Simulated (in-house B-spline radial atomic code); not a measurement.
# Rn⁵⁸⁺: starting-point dependence of G0W0 and RPA

Aim: see how far the highest quasi-particle level and the RPA correlation energy of Rn⁵⁸⁺ depend on the orbitals that they are built on.

Method: RPA, second order, AC-SOSEX and G0W0 (contour deformation) on a non-relativistic mean field, all electrons; no spin-orbit coupling, Breit or QED terms. Code: an in-house B-spline radial atomic code, version 1.

### 1 The atom as given

- element: radon (Z = 86)
- charge: +58
- electrons: 28
- configuration: [Ar] 3d10
- Hamiltonian: non-relativistic, point nucleus
- starts: Hartree-Fock, PBE, BLYP, LC-ωPBE, r2SCAN0

The outer shells:

Rn58+
```
[Ar] core
3d [↑↓][↑↓][↑↓][↑↓][↑↓]
```

### 2 Hartree-Fock start

The run's settings:

```ini
Z = 86
electrons = 28.0
configuration = [Ar] 3d10
hamiltonian = nr
method = hf
lmax = 9
spin_polarised = False
box_radius = 1.88
intervals = 47
```

Started as:

```bash
$ python run_gw.py task.json out
```

task.json lists these runs, among others, and the program works through them in turn.

From the run's result record (rounded, not every field):

```text
status: converged
energies [hartree]:
  mean_field: -19129.78093
  exx_total: -19129.78093
  exchange: -261.0694433
  rpa: -2.1561919
  rpa_summed: -2.1252331
  direct_second_order: -2.2213291
  second_order_exchange: 0.63108058
  sosex: 0.62135546
rpa_by_multipole [hartree]: [-0.44262, -0.818727, -0.360026, -0.238985, -0.123619, -0.0730301, -0.0358675, -0.0197633, -0.00854164, -0.00318853, -0.000746708, -0.000117748]
polarisability [bohr^3: independent particles, RPA]: [0.00108231, 0.00101486]
gap [hartree]: 100.7479
levels [hartree]:
  - {"name": "3d", "occ": 1, "e": -227.9521, "sx": -11.2946, "vxc": -11.2946, "sc": 0.08044746, "z": 0.9980978, "qp": -227.8747, "tail": -0.003027736}
  - {"name": "3p", "occ": 1, "e": -244.2175, "sx": -11.5278, "vxc": -11.5278, "sc": 0.1627234, "z": 0.9979836, "qp": -244.0573, "tail": -0.002521484}
  - {"name": "3s", "occ": 1, "e": -253.32, "sx": -11.78359, "vxc": -11.78359, "sc": 0.1980161, "z": 0.9979487, "qp": -253.1243, "tail": -0.002289903}
  - {"name": "2p", "occ": 1, "e": -659.9289, "sx": -24.47398, "vxc": -24.47398, "sc": 0.7659683, "z": 0.9735587, "qp": -659.1643, "tail": -0.001375118}
  - {"name": "4s", "occ": 0, "e": -127.2042, "sx": -1.332448, "vxc": -1.332448, "sc": -0.06533397, "z": 0.9995244, "qp": -127.2701, "tail": -0.0005745843}
```

Run time: 1.5 s. Hardware: 1 thread, shared host.

In the record, exx_total is the Hartree-Fock functional on the start's orbitals, rpa_summed the RPA energy up to lmax and rpa the same with the tail beyond it, gap the smallest same-spin excitation energy of the start. For a level, e is the start's value, sx and sc the exchange and correlation self-energies, vxc the start's own term, z the quasi-particle weight, and qp = e + sx − vxc + sc + tail. Deeper levels of weight under 0.85 meet poles of the self-energy and are not shown.

Highest level 3d: -6202.89 eV in the start, -6200.79 eV after G0W0, weight 1.00.

The largest part of the RPA energy comes from multipole 1 (39 % of the sum).

### 3 PBE start

Changes to the settings of step 2:

```diff
@@ -4,3 +4,3 @@
 hamiltonian = nr
-method = hf
+method = pbe,pbe
 lmax = 9
```

From the record:

```text
status: converged
energies [hartree]:
  mean_field: -19129.49686
  exx_total: -19129.76981
  exchange: -261.0091433
  rpa: -2.203638
  rpa_summed: -2.1725377
  direct_second_order: -2.2729787
  second_order_exchange: 0.64400742
  sosex: 0.63367684
rpa_by_multipole [hartree]: [-0.455821, -0.837768, -0.367317, -0.243388, -0.125512, -0.0739954, -0.0361883, -0.0198913, -0.00858612, -0.00320292, -0.000749745, -0.000118195]
polarisability [bohr^3: independent particles, RPA]: [0.00113222, 0.00105919]
gap [hartree]: 96.19833
levels [hartree]:
  - {"name": "3d", "occ": 1, "e": -224.8377, "sx": -11.29824, "vxc": -8.170627, "sc": 0.09225358, "z": 0.9978648, "qp": -227.8761, "tail": -0.003039608}
  - {"name": "3p", "occ": 1, "e": -240.3699, "sx": -11.51439, "vxc": -7.659037, "sc": 0.1781688, "z": 0.9977049, "qp": -244.0496, "tail": -0.002530917}
  - {"name": "3s", "occ": 1, "e": -248.9205, "sx": -11.75268, "vxc": -7.351331, "sc": 0.2147471, "z": 0.9976514, "qp": -253.1094, "tail": -0.002295988}
  - {"name": "4s", "occ": 0, "e": -128.6393, "sx": -1.380745, "vxc": -2.822309, "sc": -0.06961301, "z": 0.9994662, "qp": -127.268, "tail": -0.0005941947}
```

Wall time 1.5 s (1 thread, shared host).

The 3d level moves from -6118.14 to -6200.82 eV (weight 1.00).

### 4 BLYP start

Changes to the settings of step 3:

```diff
@@ -4,3 +4,3 @@
 hamiltonian = nr
-method = pbe,pbe
+method = b88,lyp
 lmax = 9
```

From the record:

```text
status: converged
energies [hartree]:
  mean_field: -19130.72081
  exx_total: -19129.76884
  exchange: -261.0159207
  rpa: -2.2037471
  rpa_summed: -2.1726493
  direct_second_order: -2.2731
  second_order_exchange: 0.64402506
  sosex: 0.63369311
rpa_by_multipole [hartree]: [-0.455941, -0.837785, -0.367317, -0.243379, -0.125505, -0.0739893, -0.0361854, -0.0198898, -0.0085855, -0.00320269, -0.000749682, -0.000118184]
polarisability [bohr^3: independent particles, RPA]: [0.00113228, 0.00105927]
gap [hartree]: 95.88308
levels [hartree]:
  - {"name": "3d", "occ": 1, "e": -224.8327, "sx": -11.29871, "vxc": -8.167747, "sc": 0.09230443, "z": 0.997864, "qp": -227.8744, "tail": -0.003039347}
  - {"name": "3p", "occ": 1, "e": -240.3622, "sx": -11.51413, "vxc": -7.652636, "sc": 0.1781695, "z": 0.9977045, "qp": -244.0481, "tail": -0.002530645}
  - {"name": "3s", "occ": 1, "e": -248.9062, "sx": -11.75163, "vxc": -7.337451, "sc": 0.2147223, "z": 0.9976511, "qp": -253.1079, "tail": -0.002295698}
  - {"name": "2p", "occ": 1, "e": -651.3112, "sx": -24.48055, "vxc": -15.85788, "sc": 0.7361517, "z": 0.9197432, "qp": -659.199, "tail": -0.001380886}
  - {"name": "4s", "occ": 0, "e": -128.9497, "sx": -1.354611, "vxc": -3.105171, "sc": -0.0684779, "z": 0.999474, "qp": -127.2682, "tail": -0.000582582}
```

Wall time 1.6 s (1 thread, shared host).

Highest level 3d: -6118.01 eV in the start, -6200.78 eV after G0W0, weight 1.00.

### 5 LC-ωPBE start

Changes to the settings of step 4:

```diff
@@ -4,3 +4,3 @@
 hamiltonian = nr
-method = b88,lyp
+method = lc_wpbe
 lmax = 9
```

From the record:

```text
status: converged
energies [hartree]:
  mean_field: -19129.20896
  exx_total: -19129.77048
  exchange: -261.003585
  rpa: -2.2007723
  rpa_summed: -2.1696789
  direct_second_order: -2.2698282
  second_order_exchange: 0.64324548
  sosex: 0.63295543
rpa_by_multipole [hartree]: [-0.45498, -0.836601, -0.366903, -0.243137, -0.125406, -0.073941, -0.0361721, -0.0198851, -0.00858396, -0.00320222, -0.000749603, -0.000118176]
polarisability [bohr^3: independent particles, RPA]: [0.00112842, 0.00105585]
gap [hartree]: 96.61879
levels [hartree]:
  - {"name": "3d", "occ": 1, "e": -225.045, "sx": -11.29736, "vxc": -8.374406, "sc": 0.09138665, "z": 0.9978828, "qp": -227.8796, "tail": -0.003039106}
  - {"name": "3p", "occ": 1, "e": -240.5844, "sx": -11.51414, "vxc": -7.870945, "sc": 0.1770444, "z": 0.9977263, "qp": -244.0531, "tail": -0.002530494}
  - {"name": "3s", "occ": 1, "e": -249.1487, "sx": -11.75355, "vxc": -7.577991, "sc": 0.2135504, "z": 0.9976738, "qp": -253.113, "tail": -0.002295682}
  - {"name": "4s", "occ": 0, "e": -128.4263, "sx": -1.380556, "vxc": -2.608207, "sc": -0.06935232, "z": 0.9994705, "qp": -127.2685, "tail": -0.0005940318}
```

It took 1.7 s on 1 thread, shared host.

The 3d level moves from -6123.79 to -6200.92 eV (weight 1.00).

### 6 r2SCAN0 start

Changes to the settings of step 5:

```diff
@@ -4,3 +4,3 @@
 hamiltonian = nr
-method = lc_wpbe
+method = r2scan0
 lmax = 9
```

From the record:

```text
status: converged
energies [hartree]:
  mean_field: -19130.95794
  exx_total: -19129.77767
  exchange: -261.048345
  rpa: -2.1844898
  rpa_summed: -2.1535321
  direct_second_order: -2.2522132
  second_order_exchange: 0.6385923
  sosex: 0.62850069
rpa_by_multipole [hartree]: [-0.4507, -0.830506, -0.364314, -0.241503, -0.124625, -0.0735075, -0.0359864, -0.0197918, -0.00854638, -0.00318842, -0.000746396, -0.000117649]
polarisability [bohr^3: independent particles, RPA]: [0.00111266, 0.00104164]
gap [hartree]: 98.11283
levels [hartree]:
  - {"name": "3d", "occ": 1, "e": -225.8573, "sx": -11.29613, "vxc": -9.195729, "sc": 0.08767877, "z": 0.9979578, "qp": -227.8731, "tail": -0.003025972}
  - {"name": "3p", "occ": 1, "e": -241.7511, "sx": -11.52316, "vxc": -9.053775, "sc": 0.1724563, "z": 0.9978141, "qp": -244.0506, "tail": -0.002519215}
  - {"name": "3s", "occ": 1, "e": -250.5638, "sx": -11.7726, "vxc": -9.015692, "sc": 0.2086355, "z": 0.9977678, "qp": -253.1144, "tail": -0.00228627}
  - {"name": "2p", "occ": 1, "e": -654.4019, "sx": -24.47655, "vxc": -18.94383, "sc": 0.957174, "z": 0.9061033, "qp": -658.9787, "tail": -0.001270856}
  - {"name": "4s", "occ": 0, "e": -127.7445, "sx": -1.365773, "vxc": -1.910884, "sc": -0.06792237, "z": 0.9994905, "qp": -127.2679, "tail": -0.0005848782}
```

Wall time 1.6 s (1 thread, shared host).

G0W0 moves 3d down by 54.9 eV, to -6200.74 eV.

### 7 Comparison

```csv
start,level,mean field (eV),G0W0 (eV),weight,RPA (hartree),RPA+SOSEX (hartree),"α, direct RPA (bohr³)",time,miss (eV)
Hartree-Fock,3d,-6202.89,-6200.79,0.998,-2.15619,-1.53484,0.001015,1.5 s,+31.8
PBE,3d,-6118.14,-6200.82,0.998,-2.20364,-1.56996,0.001059,1.5 s,+31.8
BLYP,3d,-6118.01,-6200.78,0.998,-2.20375,-1.57005,0.001059,1.6 s,+31.8
LC-ωPBE,3d,-6123.79,-6200.92,0.998,-2.20077,-1.56782,0.001056,1.7 s,+31.9
r2SCAN0,3d,-6145.89,-6200.74,0.998,-2.18449,-1.55599,0.001042,1.6 s,+31.7
```

The miss is the G0W0 removal energy (the level with its sign changed) less the tabulated theoretical ionisation energy, 6169.0 ± 6 eV. Times are single runs on a shared host.

### 8 Outcome

| quantity | value |
| --- | --- |
| highest level, mean field (range over the runs) | -6202.89 to -6118.01 eV |
| highest level, G0W0 (range over the runs) | -6200.92 to -6200.74 eV |
| RPA correlation energy | -2.204 to -2.156 hartree |
| RPA+SOSEX | -1.5701 to -1.5348 hartree |
| tabulated theoretical ionisation energy (3d shell) | 6169.0 ± 6 eV (NIST Atomic Spectra Database, ionization energies) |
| G0W0 removal energy less that value | +31.7 to +31.9 eV |

In words: The starts spread the highest level over 84.9 eV; after G0W0 0.18 eV remain, 0.21 % of that. On the semilocal starts the correction is downwards, 83 eV, since their self-interaction lifts occupied levels. The RPA energy is largest in size on BLYP and smallest on Hartree-Fock, 2.2 % apart; over the runs it loosely follows the gap of the start, as smaller excitation energies give more correlation. The tabulated theoretical ionisation energy is 6169.0 ± 6 eV. G0W0 is off by about +31.8 eV (+0.52 %) in every run shown, whatever the start. Relativity is left out, and for this shell its effect can be as large as the miss, so the comparison tests the Hamiltonian as much as the method. Read as a removal energy, the bare PBE level is off by -50.9 eV (-0.82 %) and the nearest bare level, r2SCAN0's, by -23.1 eV. For so heavy an element the non-relativistic levels are a model, not the real atom's.
